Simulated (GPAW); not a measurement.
Runs of GPAW 26.7.0 on GaB. Symmetry: P4/mmm, No. 123, tetragonal system. The conventional cell has a = 2.718 Å, b = 2.718 Å, c = 3.236 Å, α = 90.00°, β = 90.00°, γ = 90.00°. Ga (site symmetry 4/mmm) is surrounded by 8 B at 2.51 Å and 4 Ga at 2.72 Å. Around B (site symmetry 4/mmm) lie 8 Ga at 2.51 Å and 4 B at 2.72 Å. The cell was built by a generator and needn't be a form met in nature.

| task | level | potentials or basis | cell | band path | band points | eigensolver | optimizer | fmax | gap on the mesh (eV) | pressure (GPa) | relaxed volume (Å³/atom) |
| --- | --- | --- | --- | --- | --- | --- | --- | --- | --- | --- | --- |
| band structure | RPBE | the program's PAW data sets (release 1.2.1) made for this functional, pw | as given | GXMGZRAZ,XR,MA | 100 | - | - | - | - | 3.4 | - |
| band structure | LDA | the program's PAW data sets (release 1.2.1) made for this functional, pw | as given | GXMGZRAZ,XR,MA | 100 | - | - | - | - | -5.9 | - |
| relaxation of cell and atoms | BLYP | PAW data sets generated in the run's folder for this functional, pw | relaxed | - | - | davidson | BFGS | 0.02 eV/Å | none | 0.0 | 13.16 |
| band structure | revPBE | the program's PAW data sets (release 1.2.1) made for this functional, pw | as given | GXMGZRAZ,XR,MA | 100 | - | - | - | - | (a) | - |
| relaxation of cell and atoms | BLYP+D4 | PAW data sets generated in the run's folder for this functional, pw | relaxed | - | - | davidson | BFGS | 0.02 eV/Å | none | 0.2 | (b) |

Alike in all rows: no spin polarisation; k mesh 10 × 10 × 8; cutoff (eV) 800; smearing fermi-dirac 0.05 eV.

Question: Estimate the missing entries.

Answer: (a) 2.8; (b) 11.74.

Caveats: the real-space grid changes only in steps as the cell moves (some runs); pairwise dispersion overbinds metals, which lowers pressure and volume (some runs).

A k mesh can miss the band edges, and the runs leave out spin-orbit coupling on Ga.

A gap of «none» marks a metal or a gap under the smearing width.

Runs at the PBE level aren't shown here.

Wall-clock times with 2 atoms in the input: revPBE band structure, 18 s; LDA band structure, 18 s; RPBE band structure, 18 s; BLYP+D4 cell relaxation, 66 s; BLYP cell relaxation, 2.7 min. They ran on one thread of Intel Xeon 6975P-C (Granite Rapids). This isn't a like-for-like benchmark. The hosts were shared with other jobs, which can slow a run.
